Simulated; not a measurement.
# Ga2Ag: which structure is lowest, part 2 of 4

2 trial structures of Ga2Ag are relaxed, then compared.

DFT PBE, scalar-relativistic, plane waves, PAW. The steps go on from the part before.

## Step 3: Rough relaxation on the coarse mesh (candidate A)

File input.yaml:

```yaml
crystal:
  lattice:
    - [1.7553129924, 1.0134304286, 5.3014942686]
    - [-1.7553129924, 1.0134304286, 5.3014942686]
    - [0.0, -2.0268608573, 5.3014942686]
  atoms:
    - { symbol: Ga, position: [0.75, 0.75, 0.75] }
    - { symbol: Ga, position: [0.25, 0.25, 0.25] }
    - { symbol: Ag, position: [0.0, 0.0, 0.0] }
basis:
  ecutwfc: 420
kpoints:
  mp_grid: { grid: [6, 6, 6] }
hamiltonian:
  xc: pbe
scf:
  occupations: { method: gaussian, width: 0.1 }
  lower_state_search: "off"
output:
  forces: true
  stress: true
  eigenvalues: true
relax:
  adjacent_minimum: "off"
  f_tol: 0.04
  max_steps: 70
  cell: { stress_tol: 0.4 }
```

On the command line:

```
$ dft run input.yaml --threads 1 --pin off --max-ram 2560MiB --backend cpu --events-out ev --progress --plain --runs-dir out
```

The program printed:

```text
Warning: RAYON_NUM_THREADS=1 ignored (pool sized by the plan → 1); use --threads N
basis.fft_grid_basis auto: the FFT boxes are laid along the combinations [[1, 0, -1], [0, 1, -1], [0, 0, 1]] of the cell's own vectors, 3.511, 3.511 and 5.676 Å long. The dense box has 24×24×40 points. Along the cell's own vectors, as sized, it would have 40×40×40, 2.78 times as many. Of the 12 symmetry operations that the crystal satisfies within crystal.symmetry.tolerance (time reversal apart; of a slab, those that keep its plane) the dense box along the cell's own vectors carries 12, and the one as laid loses 8 of those. basis.fft_grid_basis: typed keeps the cell's own vectors: state it where this run's energies or levels are differenced outside the engine with another run's, or held beside a run that keeps those vectors.
Engine: dft, x86_64-unknown-linux-gnu
Pseudopotentials: kind: paw
Pseudopotential: Ga, paw, valence charge 13, recommended cutoff 420 eV (normal), Ga.paw
Pseudopotential: Ag, paw, valence charge 19, recommended cutoff 420 eV (normal), Ag.paw
Functional definition: PBE
  parameter kappa = 0.804
  parameter beta = 0.06672455060314922
  exchange = pbe_x(kappa = kappa, mu = beta*pi^2/3)
  correlation = pbe_c(beta = beta)
Crystal: 3 atoms, lattice volume = 56.585 Å³
Basis set: ecut = 420 eV, 1091 PW (Γ), FFT grids on a1−a3, a2−a3, a3, exchange–correlation on 48×48×80 points (8 copies of the dense FFT grid, shifted against one another)
Bands: 27, of which v1, the nominal top of the filled ones, is band 23 counted from 1 (22 counted from 0)
Symmetry: 12 space group operations
Space group: R-3m (ITA 166), of the structure as read, at distance tolerance 3.8e-5 Å
k-points: 32 of 216
Non-local potential: Ga, projectors of the file, l = 0: 2, l = 1: 2, l = 2: 3, l = 3: 1
Non-local potential: Ag, projectors of the file, l = 0: 3, l = 1: 2, l = 2: 2, l = 3: 1
PAW form: soft (Blöchl's): semilocal exchange-correlation on the pseudo side does not see the compensation charge
PAW one-centre angular grid: Ga, 590 points (default); XC on 64 Gauss nodes
PAW one-centre angular grid: Ag, 590 points (default); XC on 64 Gauss nodes
Initial density: superposition of atomic densities (neutral atoms: chi_scale 0, normalization atom), corrected by the library's trained network
Initial wavefunctions: pseudopotential atomic-orbital guess
Functional: x = pbe(κ = 0.804, μ = 0.2195149727645171), c = pbe(β = 0.06672455060314922)
SCF iter   1: F=—  HF=-15154.742049 eV  |F-HF|=—  |Δ(HF+E_count)|=         —  Δρ=3.33e-3  dr2=8.10e-3  ethr=1.77e-3  ⟨swp⟩=5.4  Hψ=3220  notcnv=0
preconditioner: auto → LDOS  [metal: Δε(μ)=0.084 eV  Ē_g=14.267 eV  σ=0.100 eV  W_gap=0.44  n_scr=22 (ndim 8)  ℏωp=30.0 eV  f_vac=0.011  D(μ)=2.08/eV (n_scr^D=16)  β→1.0]
SCF iter   2: F=—  HF=-15154.741651 eV  |F-HF|=—  |Δ(HF+E_count)|=   3.98e-4  Δρ=1.32e-3  dr2=8.75e-4  ethr=1.80e-5  ⟨swp⟩=2.9  Hψ=1865  notcnv=0
SCF iter   3: F=—  HF=-15154.741529 eV  |F-HF|=—  |Δ(HF+E_count)|=   1.22e-4  Δρ=5.89e-4  dr2=2.18e-4  ethr=1.94e-6  ⟨swp⟩=2.0  Hψ=1555  notcnv=0
SCF iter   4: F=—  HF=-15154.741522 eV  |F-HF|=—  |Δ(HF+E_count)|=   6.66e-6  Δρ=2.37e-4  dr2=5.91e-5  ethr=4.83e-7  ⟨swp⟩=2.0  Hψ=1425  notcnv=0
SCF iter   5: F=—  HF=-15154.741500 eV  |F-HF|=—  |Δ(HF+E_count)|=   2.24e-5  Δρ=6.23e-5  dr2=3.32e-6  ethr=1.31e-7  ⟨swp⟩=2.0  Hψ=1412  notcnv=0
SCF iter   6: F=—  HF=-15154.741500 eV  |F-HF|=—  |Δ(HF+E_count)|=   1.47e-7  Δρ=2.34e-5  dr2=3.20e-7  ethr=7.37e-9  ⟨swp⟩=2.4  Hψ=1125  notcnv=0
SCF iter   7: F=-15154.741500 eV  HF=-15154.741500 eV  |F-HF|=2.06e-9  |Δ(HF+E_count)|=   3.60e-8  Δρ=5.85e-6  dr2=1.47e-8  ethr=2.22e-10  ⟨swp⟩=6.3  Hψ=3715  notcnv=0
SCF 1 converged in 7 iterations: F = -15154.741500 eV  dr2 = 1.47e-8
relax step   1: F+E_penalty+E_count = -15154.74150019 eV  Δ(F+E_penalty+E_count) = +0.000e0 eV  max|allowed force component| = 2.987e0 eV/Å  Δτ_max = 0.0000 Å  P = +21.113 GPa  Ω = 56.585 Å³  (7 SCF iters, dr2 threshold 1.00e-7 eV, accepted)
Crystal: 3 atoms, lattice volume = 59.948 Å³
Basis set: ecut = 420 eV, 1175 PW (Γ), FFT grids on a1−a3, a2−a3, a3, exchange–correlation on 48×48×80 points (8 copies of the dense FFT grid, shifted against one another)
Initial density: handed on by an earlier stage of this run
Initial wavefunctions: those handed on with the density
iter 1 solved again at ethr=2.00e-4 eV; its pass at ethr=3.10e-3 eV (dr2=9.00e-2 eV) is discarded
SCF iter   1: F=—  HF=-15155.893134 eV  |F-HF|=—  |Δ(HF+E_count)|=         —  Δρ=1.42e-2  dr2=9.07e-2  ethr=2.00e-4  ⟨swp⟩=1.1  Hψ=5124  notcnv=0
preconditioner: auto → Resta (q_TF=auto, 2.601 Å⁻¹)  ε∞=5.4  [insulator: Δε(μ)=0.132 eV  Ē_g=13.844 eV  σ=0.100 eV  W_gap=0.60  n_scr=22 (ndim 8)  ℏωp=29.2 eV  f_vac=0.005  D(μ)=0.89/eV (n_scr^D=2)  ε∞_Penn≈5.4]
SCF iter   2: F=—  HF=-15155.873183 eV  |F-HF|=—  |Δ(HF+E_count)|=   2.00e-2  Δρ=6.08e-3  dr2=1.60e-2  ethr=2.00e-4  ⟨swp⟩=2.0  Hψ=1242  notcnv=0
SCF iter   3: F=—  HF=-15155.871683 eV  |F-HF|=—  |Δ(HF+E_count)|=   1.50e-3  Δρ=2.37e-3  dr2=2.52e-3  ethr=3.57e-5  ⟨swp⟩=2.8  Hψ=1484  notcnv=0
SCF iter   4: F=—  HF=-15155.871798 eV  |F-HF|=—  |Δ(HF+E_count)|=   1.15e-4  Δρ=5.57e-4  dr2=1.92e-4  ethr=5.60e-6  ⟨swp⟩=2.9  Hψ=1511  notcnv=0
SCF iter   5: F=—  HF=-15155.871816 eV  |F-HF|=—  |Δ(HF+E_count)|=   1.73e-5  Δρ=2.37e-4  dr2=2.15e-5  ethr=4.27e-7  ⟨swp⟩=2.0  Hψ=1412  notcnv=0  defer=1
SCF iter   6: F=—  HF=-15155.871796 eV  |F-HF|=—  |Δ(HF+E_count)|=   2.00e-5  Δρ=6.23e-5  dr2=2.46e-6  ethr=4.78e-8  ⟨swp⟩=2.2  Hψ=1504  notcnv=0  defer=1
SCF iter   7: F=—  HF=-15155.871797 eV  |F-HF|=—  |Δ(HF+E_count)|=   1.72e-6  Δρ=2.38e-5  dr2=3.42e-7  ethr=5.46e-9  ⟨swp⟩=2.0  Hψ=1423  notcnv=0  defer=1
SCF iter   8: F=-15155.871798 eV  HF=-15155.871798 eV  |F-HF|=4.72e-9  |Δ(HF+E_count)|=   2.20e-7  Δρ=5.64e-6  dr2=1.92e-8  ethr=6.67e-10  ⟨swp⟩=6.2  Hψ=3838  notcnv=0
SCF 2 converged in 8 iterations: F = -15155.871798 eV  dr2 = 1.92e-8
relax step   2: F+E_penalty+E_count = -15155.87179753 eV  Δ(F+E_penalty+E_count) = -1.130e0 eV  max|allowed force component| = 1.377e0 eV/Å  Δτ_max = 0.1944 Å  P = +5.588 GPa  Ω = 59.948 Å³  energy of the carried Pulay correction = -1.339e-3 eV  (8 SCF iters, dr2 threshold 3.00e-7 eV, accepted)
Crystal: 3 atoms, lattice volume = 58.476 Å³
Basis set: ecut = 420 eV, 1139 PW (Γ), FFT grids on a1−a3, a2−a3, a3, exchange–correlation on 48×48×80 points (8 copies of the dense FFT grid, shifted against one another)
iter 1 solved again at ethr=1.41e-4 eV; its pass at ethr=3.10e-3 eV (dr2=6.33e-2 eV) is discarded
SCF iter   1: F=—  HF=-15156.186077 eV  |F-HF|=—  |Δ(HF+E_count)|=         —  Δρ=1.16e-2  dr2=6.40e-2  ethr=1.41e-4  ⟨swp⟩=1.2  Hψ=4652  notcnv=0
preconditioner: auto → Resta (q_TF=auto, 2.612 Å⁻¹)  ε∞=5.6  [insulator: Δε(μ)=0.100 eV  Ē_g=13.833 eV  σ=0.100 eV  W_gap=0.52  n_scr=22 (ndim 8)  ℏωp=29.5 eV  f_vac=0.000  D(μ)=1.39/eV (n_scr^D=8)  ε∞_Penn≈5.6]
SCF iter   2: F=—  HF=-15156.176496 eV  |F-HF|=—  |Δ(HF+E_count)|=   9.58e-3  Δρ=6.17e-3  dr2=1.72e-2  ethr=1.41e-4  ⟨swp⟩=2.0  Hψ=992  notcnv=0
SCF iter   3: F=—  HF=-15156.174822 eV  |F-HF|=—  |Δ(HF+E_count)|=   1.67e-3  Δρ=8.93e-4  dr2=3.91e-4  ethr=3.81e-5  ⟨swp⟩=3.0  Hψ=1577  notcnv=0
SCF iter   4: F=—  HF=-15156.174855 eV  |F-HF|=—  |Δ(HF+E_count)|=   3.29e-5  Δρ=5.81e-4  dr2=1.39e-4  ethr=8.69e-7  ⟨swp⟩=2.0  Hψ=1523  notcnv=0
SCF iter   5: F=—  HF=-15156.174751 eV  |F-HF|=—  |Δ(HF+E_count)|=   1.04e-4  Δρ=7.03e-5  dr2=4.24e-6  ethr=3.08e-7  ⟨swp⟩=2.0  Hψ=1469  notcnv=0
SCF iter   6: F=—  HF=-15156.174753 eV  |F-HF|=—  |Δ(HF+E_count)|=   2.30e-6  Δρ=5.21e-5  dr2=1.08e-6  ethr=9.42e-9  ⟨swp⟩=2.0  Hψ=1568  notcnv=0
SCF iter   7: F=-15156.174752 eV  HF=-15156.174753 eV  |F-HF|=8.12e-8  |Δ(HF+E_count)|=   3.61e-7  Δρ=1.70e-5  dr2=2.27e-7  ethr=6.67e-10  ⟨swp⟩=6.7  Hψ=4541  notcnv=0
SCF 3 converged in 7 iterations: F = -15156.174752 eV  dr2 = 2.27e-7
relax step   3: F+E_penalty+E_count = -15156.17475246 eV  Δ(F+E_penalty+E_count) = -3.030e-1 eV  max|allowed force component| = 4.417e-1 eV/Å  Δτ_max = 0.1946 Å  P = +2.657 GPa  Ω = 58.476 Å³  energy of the carried Pulay correction = -7.627e-4 eV  (7 SCF iters, dr2 threshold 3.00e-7 eV, accepted)
[... from here on, the SCF cycles and remarks between the steps are left out ...]
relax step   4: F+E_penalty+E_count = -15156.22037402 eV  Δ(F+E_penalty+E_count) = -4.562e-2 eV  max|allowed force component| = 8.992e-2 eV/Å  Δτ_max = 0.0493 Å  P = -0.325 GPa  Ω = 60.824 Å³  energy of the carried Pulay correction = -1.675e-3 eV  (8 SCF iters, dr2 threshold 3.00e-7 eV, accepted)
relax step   5: F+E_penalty+E_count = -15156.23164957 eV  Δ(F+E_penalty+E_count) = -1.128e-2 eV  max|allowed force component| = 3.065e-2 eV/Å  Δτ_max = 0.0299 Å  P = -0.023 GPa  Ω = 60.128 Å³  energy of the carried Pulay correction = -1.408e-3 eV  (7 SCF iters, dr2 threshold 3.00e-7 eV, accepted)
relax step   6: F+E_penalty+E_count = -15156.25125050 eV  Δ(F+E_penalty+E_count) = -1.960e-2 eV  max|allowed force component| = 5.562e-2 eV/Å  Δτ_max = 0.0096 Å  P = -0.222 GPa  Ω = 60.266 Å³  energy of the carried Pulay correction = -1.462e-3 eV  (6 SCF iters, dr2 threshold 3.00e-7 eV, accepted)
relax step   7: F+E_penalty+E_count = -15156.25517869 eV  Δ(F+E_penalty+E_count) = -3.928e-3 eV  max|allowed force component| = 1.506e-1 eV/Å  Δτ_max = 0.0169 Å  P = +0.019 GPa  Ω = 60.480 Å³  energy of the carried Pulay correction = -1.544e-3 eV  (8 SCF iters, dr2 threshold 3.00e-7 eV, accepted)
relax step   8: F+E_penalty+E_count = -15156.27703156 eV  Δ(F+E_penalty+E_count) = -2.185e-2 eV  max|allowed force component| = 7.772e-2 eV/Å  Δτ_max = 0.0465 Å  P = -0.606 GPa  Ω = 61.206 Å³  energy of the carried Pulay correction = -1.820e-3 eV  (8 SCF iters, dr2 threshold 3.00e-7 eV, accepted)
relax step   9: F+E_penalty+E_count = -15156.34825813 eV  Δ(F+E_penalty+E_count) = -7.123e-2 eV  max|allowed force component| = 1.142e-1 eV/Å  Δτ_max = 0.0114 Å  P = -0.827 GPa  Ω = 60.417 Å³  energy of the carried Pulay correction = -1.519e-3 eV  (6 SCF iters, dr2 threshold 3.00e-7 eV, accepted)
relax step  10: F+E_penalty+E_count = -15156.39449062 eV  Δ(F+E_penalty+E_count) = -4.623e-2 eV  max|allowed force component| = 1.375e-1 eV/Å  Δτ_max = 0.0025 Å  P = +0.003 GPa  Ω = 59.011 Å³  energy of the carried Pulay correction = -9.736e-4 eV  (7 SCF iters, dr2 threshold 3.00e-7 eV, accepted)
relax step  11: F+E_penalty+E_count = -15156.38785679 eV  Δ(F+E_penalty+E_count) = +6.634e-3 eV  max|allowed force component| = 5.915e-2 eV/Å  Δτ_max = 0.1071 Å  P = -1.462 GPa  Ω = 59.356 Å³  energy of the carried Pulay correction = -1.109e-3 eV  (7 SCF iters, dr2 threshold 3.00e-7 eV, rejected (line search))
relax step  12: F+E_penalty+E_count = -15156.40324697 eV  Δ(F+E_penalty+E_count) = -8.756e-3 eV  max|allowed force component| = 1.772e-2 eV/Å  Δτ_max = 0.0575 Å  P = -0.345 GPa  Ω = 59.008 Å³  energy of the carried Pulay correction = -9.727e-4 eV  (8 SCF iters, accepted)
relax step  13: F+E_penalty+E_count = -15156.40351694 eV  Δ(F+E_penalty+E_count) = -2.700e-4 eV  max|allowed force component| = 7.321e-3 eV/Å  Δτ_max = 0.0357 Å  P = +0.397 GPa  Ω = 58.306 Å³  energy of the carried Pulay correction = -6.950e-4 eV  (5 SCF iters, dr2 threshold 3.00e-7 eV, rejected (line search))
relax step  14: F+E_penalty+E_count = -15156.40470121 eV  Δ(F+E_penalty+E_count) = -1.454e-3 eV  max|allowed force component| = 4.166e-3 eV/Å  Δτ_max = 0.0167 Å  P = +0.023 GPa  Ω = 58.658 Å³  energy of the carried Pulay correction = -8.345e-4 eV  (6 SCF iters, accepted)
relax step  15: F+E_penalty+E_count = -15156.46973440 eV  Δ(F+E_penalty+E_count) = -6.503e-2 eV  max|allowed force component| = 5.921e-3 eV/Å  Δτ_max = 0.0000 Å  P = +1.958 GPa  Ω = 58.658 Å³  stress off target by 2.95e0 GPa  SCF on the basis re-selected at this cell (its energy is not comparable with the rows above)  (7 SCF iters)
relax step  16: F+E_penalty+E_count = -15156.48885528 eV  Δ(F+E_penalty+E_count) = -1.912e-2 eV  max|allowed force component| = 1.029e-2 eV/Å  Δτ_max = 0.0234 Å  P = +1.470 GPa  Ω = 59.257 Å³  energy of the carried Pulay correction = -2.037e-4 eV  (6 SCF iters, dr2 threshold 3.00e-7 eV, accepted)
relax step  17: F+E_penalty+E_count = -15156.50793408 eV  Δ(F+E_penalty+E_count) = -1.908e-2 eV  max|allowed force component| = 9.192e-2 eV/Å  Δτ_max = 0.0237 Å  P = +0.353 GPa  Ω = 60.539 Å³  energy of the carried Pulay correction = -6.605e-4 eV  (5 SCF iters, dr2 threshold 3.00e-7 eV, accepted)
relax step  18: F+E_penalty+E_count = -15156.53921892 eV  Δ(F+E_penalty+E_count) = -3.128e-2 eV  max|allowed force component| = 1.717e-1 eV/Å  Δτ_max = 0.0809 Å  P = -0.057 GPa  Ω = 61.335 Å³  energy of the carried Pulay correction = -9.535e-4 eV  (6 SCF iters, dr2 threshold 3.00e-7 eV, accepted)
relax step  19: F+E_penalty+E_count = -15156.54296051 eV  Δ(F+E_penalty+E_count) = -3.742e-3 eV  max|allowed force component| = 1.078e-2 eV/Å  Δτ_max = 0.1048 Å  P = -0.325 GPa  Ω = 61.636 Å³  energy of the carried Pulay correction = -1.066e-3 eV  (6 SCF iters, dr2 threshold 3.00e-7 eV, accepted)
relax step  20: F+E_penalty+E_count = -15156.54627540 eV  Δ(F+E_penalty+E_count) = -3.315e-3 eV  max|allowed force component| = 1.899e-2 eV/Å  Δτ_max = 0.0278 Å  P = -0.151 GPa  Ω = 61.423 Å³  energy of the carried Pulay correction = -9.855e-4 eV  (5 SCF iters, dr2 threshold 3.00e-7 eV, accepted)
iter 1 solved again at ethr=3.42e-8 eV; its pass at ethr=3.10e-3 eV (dr2=1.54e-5 eV) is discarded
SCF iter   1: F=—  HF=-15156.540168 eV  |F-HF|=—  |Δ(HF+E_count)|=         —  Δρ=9.89e-4  dr2=1.81e-5  ethr=3.42e-8  ⟨swp⟩=3.1  Hψ=5671  notcnv=0
preconditioner: auto → LDOS  [insulator: Δε(μ)=0.157 eV  Ē_g=14.004 eV  σ=0.100 eV  W_gap=0.66  n_scr=14 (ndim 8)  ℏωp=28.8 eV  f_vac=0.052  D(μ)=0.96/eV (n_scr^D=2)  ε∞_Penn≈5.2  β→1.0]
SCF iter   2: F=—  HF=-15156.547047 eV  |F-HF|=—  |Δ(HF+E_count)|=   6.88e-3  Δρ=4.34e-5  dr2=2.55e-6  ethr=3.42e-8  ⟨swp⟩=2.4  Hψ=1192  notcnv=0
preconditioner: auto → none  [insulator: Δε(μ)=0.158 eV  Ē_g=14.001 eV  σ=0.100 eV  W_gap=0.66  n_scr=14 (ndim 8)  ℏωp=28.8 eV  f_vac=0.052  D(μ)=0.96/eV (n_scr^D=0)  ε∞_Penn≈5.2  β→0.5]
SCF iter   3: F=—  HF=-15156.547023 eV  |F-HF|=—  |Δ(HF+E_count)|=   2.41e-5  Δρ=5.86e-5  dr2=6.54e-7  ethr=5.67e-9  ⟨swp⟩=2.7  Hψ=1447  notcnv=0
SCF iter   4: F=—  HF=-15156.547039 eV  |F-HF|=—  |Δ(HF+E_count)|=   1.63e-5  Δρ=3.88e-5  dr2=8.76e-7  ethr=1.45e-9  ⟨swp⟩=2.0  Hψ=1577  notcnv=0
SCF iter   5: F=—  HF=-15156.547041 eV  |F-HF|=—  |Δ(HF+E_count)|=   1.73e-6  Δρ=6.14e-6  dr2=2.73e-8  ethr=1.45e-9  ⟨swp⟩=2.0  Hψ=1484  notcnv=0
SCF iter   6: F=-15156.547041 eV  HF=-15156.547041 eV  |F-HF|=3.35e-10  |Δ(HF+E_count)|=  3.35e-10  Δρ=1.39e-6  dr2=1.32e-9  ethr=4.27e-12  ⟨swp⟩=3.0  Hψ=3847  notcnv=0
SCF 21 converged in 6 iterations: F = -15156.547041 eV  dr2 = 1.32e-9
relax step  21: F+E_penalty+E_count = -15156.54704087 eV  Δ(F+E_penalty+E_count) = -7.655e-4 eV  max|allowed force component| = 1.899e-2 eV/Å  Δτ_max = 0.0000 Å  P = -0.160 GPa  Ω = 61.423 Å³  stress off target by 3.73e-1 GPa  SCF on the basis re-selected at this cell (its energy is not comparable with the rows above)  (6 SCF iters)
basis re-selected at this cell: Δ(F+E_penalty+E_count) = -7.655e-4 eV, ΔP = -0.009 GPa vs the last step (what re-selecting the basis moved, of the pressure what is left beyond the Pulay correction that the steps carried, after the strain that the cell walked since its last selection, with what the two solves' SCF thresholds leave and, on support functions, any second-order correction that the steps lacked; it is no measure of the basis error at this ecutwfc). This SCF's stress stands 3.73e-1 GPa from its target on what of the cell is left free (relax.cell.stress_tol is 4.00e-1 GPa) and its largest allowed force component is 1.90e-2 eV/Å (relax.f_tol is 4.00e-2 eV/Å): within both
SCF converged after 6 iterations
Free energy (F): -15156.547041 eV
Harris-Foulkes:  -15156.547041 eV  (|F-HF|=3.35e-10)
Internal energy: -15156.542241 eV  (E = F + TS)
E sigma→0 (E₀):  -15156.544641 eV
Entropy (-TS):   -0.004800 eV (-1.600 meV/atom)
Fermi energy:    10.448724 eV
--- Per-component energies (eV) ---
  E_band       = -432.810604
  E_kinetic    = 755.325496
  E_local      = -6700.055291  (includes V_loc(G=0)·N_el)
  E_nonlocal   = 923.528379
  E_hartree    = 3081.311639
  E_xc         = -323.203969
  E_vxc        = -350.743495  (∫ρ·V_xc dr)
  E_paw        = -7873.283445  (= ΣΔE_a)
  E_vpaw       = -1223.486534  (= ΣTr[D̂ρ^β])
  E_aug_tail   = 0.000046  (compensation charges beyond the density's cutoff)
  E_ewald      = -5020.165096
  E_smearing   = -0.004800  (= −TS)
  E_closure    = 0.000000  (closes the sum)
  Σ components = -15156.547041   (vs F -15156.547041, Δ=0.00e0)
--- Forces (eV/Å), atoms counted from 1 ---
  atom   1  Ga     0.00000000     0.00000000    -0.01899470
  atom   2  Ga    -0.00000000    -0.00000000     0.01899470
  atom   3  Ag    -0.00000000     0.00000000    -0.00000000
  max |Σ_I F_I| component: 1.85e-17 eV/Å
--- Stress (GPa, compression-positive) ---
       -0.372663      -0.000000       0.000000
       -0.000000      -0.372663      -0.000000
        0.000000      -0.000000       0.263890
  P = ⅓ Tr σ = -0.1605 GPa (-1.605 kbar)
--- Band table (eV; the first three rows and the last of 32) ---
  k-point 0: bands = ["-82.4193", "-45.8785", "-45.8746", "-45.8746", "-4.5262", "-4.5262", "-4.4674", "-4.4674", "-4.4646", "-4.3557", "-4.3557", "-4.3439", "-4.2695", "-4.2695", "0.7080", "4.6312", "4.7110", "4.7110", "5.3608", "5.3608", "9.5369", "12.8046", "13.2074", "13.2074", "14.0325", "14.8939", "14.8939"]
  k-point 1: bands = ["-82.4193", "-45.8785", "-45.8747", "-45.8746", "-4.5103", "-4.5098", "-4.4648", "-4.4586", "-4.4559", "-4.3624", "-4.3591", "-4.3507", "-4.2875", "-4.2856", "1.0293", "4.4997", "4.7137", "4.7668", "5.3415", "5.3491", "9.1078", "11.6714", "12.2672", "12.6697", "14.4127", "14.5354", "14.7379"]
  k-point 2: bands = ["-82.4193", "-45.8785", "-45.8749", "-45.8747", "-4.4680", "-4.4677", "-4.4480", "-4.4347", "-4.4333", "-4.3820", "-4.3765", "-4.3707", "-4.3345", "-4.3271", "1.9090", "4.1432", "4.8381", "4.8451", "5.3388", "5.3711", "7.1473", "11.2238", "11.9822", "12.0308", "13.4924", "13.6266", "14.0836"]
  k-point 31: bands = ["-82.4193", "-45.8788", "-45.8746", "-45.8746", "-4.4349", "-4.4331", "-4.4331", "-4.4313", "-4.4313", "-4.3830", "-4.3830", "-4.3823", "-4.3710", "-4.3710", "2.8862", "3.3847", "4.9274", "4.9274", "5.3733", "5.3733", "5.7649", "11.4695", "11.4695", "12.6006", "13.4809", "13.9926", "13.9926"]
--- Relaxed structure (19 steps of the walk, 17 accepted, 2 SCFs on fresh bases) ---
  F+E_penalty+E_count = -15156.54704087 eV   max|allowed force component| = 1.899e-2 eV/Å   (the final SCF, on the basis selected at the relaxed cell)
  cell:  # Å, volume = 61.4233 Å³
    - [2.1812157235937346, 1.2593254851657707, 3.7268777192233875]
    - [-2.1812157235937346, 1.2593254851657707, 3.7268777192233875]
    - [-6.815070454019684e-32, -2.51865097036669, 3.7268777192115103]
  atoms:
    - { symbol: Ga, position: [0.7576265339174938, 0.7576265339174938, 0.7576265339174936] }
    - { symbol: Ga, position: [0.24237346608250657, 0.24237346608250657, 0.24237346608250657] }
    - { symbol: Ag, position: [1.0816242615666116e-18, 1.0816242615666045e-18, 1.0816242615064544e-18] }
```

It took 64 s on 1 thread of Intel Xeon Platinum 8488C (Sapphire Rapids), shared host; peak memory 0.42 GiB.

Relaxation path:

```csv
step,energy from step 1 (eV/cell),largest force component (eV/Å),pressure (GPa),volume (Å³)
1,0.0000,2.9872,21.11,56.58
2,-1.1303,1.3768,5.59,59.95
3,-1.4333,0.4417,2.66,58.48
4,-1.4789,0.0899,-0.33,60.82
5,-1.4901,0.0306,-0.02,60.13
6,-1.5098,0.0556,-0.22,60.27
7,-1.5137,0.1506,0.02,60.48
8,-1.5355,0.0777,-0.61,61.21
9,-1.6068,0.1142,-0.83,60.42
10,-1.6530,0.1375,0.00,59.01
11,-1.6464,0.0592,-1.46,59.36
12,-1.6617,0.0177,-0.34,59.01
13,-1.6620,0.0073,0.40,58.31
14,-1.6632,0.0042,0.02,58.66
15,-1.7282,0.0059,1.96,58.66
16,-1.7474,0.0103,1.47,59.26
17,-1.7664,0.0919,0.35,60.54
18,-1.7977,0.1717,-0.06,61.33
19,-1.8015,0.0108,-0.32,61.64
20,-1.8048,0.0190,-0.15,61.42
21,-1.8055,0.0190,-0.16,61.42
```

Step 1 is the start. Steps 15, 21 each repeat the geometry before them on a plane-wave basis chosen anew, so the energy can jump there without any move. Steps 11, 13 were tried and not accepted.

Lengths and angles in the start's conventional setting:

|  | before | after | change |
| --- | --- | --- | --- |
| a (Å) | 3.511 | 4.362 | +24.3 % |
| b (Å) | 3.511 | 4.362 | +24.3 % |
| c (Å) | 15.904 | 11.181 | -29.7 % |
| volume (Å³/atom) | 18.86 | 20.47 | +8.6 % |
| shortest distance (Å) | 2.422 | 2.710 | +11.9 % |
| space group (0.01 Å) | R-3m | R-3m | same |

Forces and stress were held to the start's 12 operations: a distortion of lower symmetry was not tested.

(Part 2 of 4 ends here.)
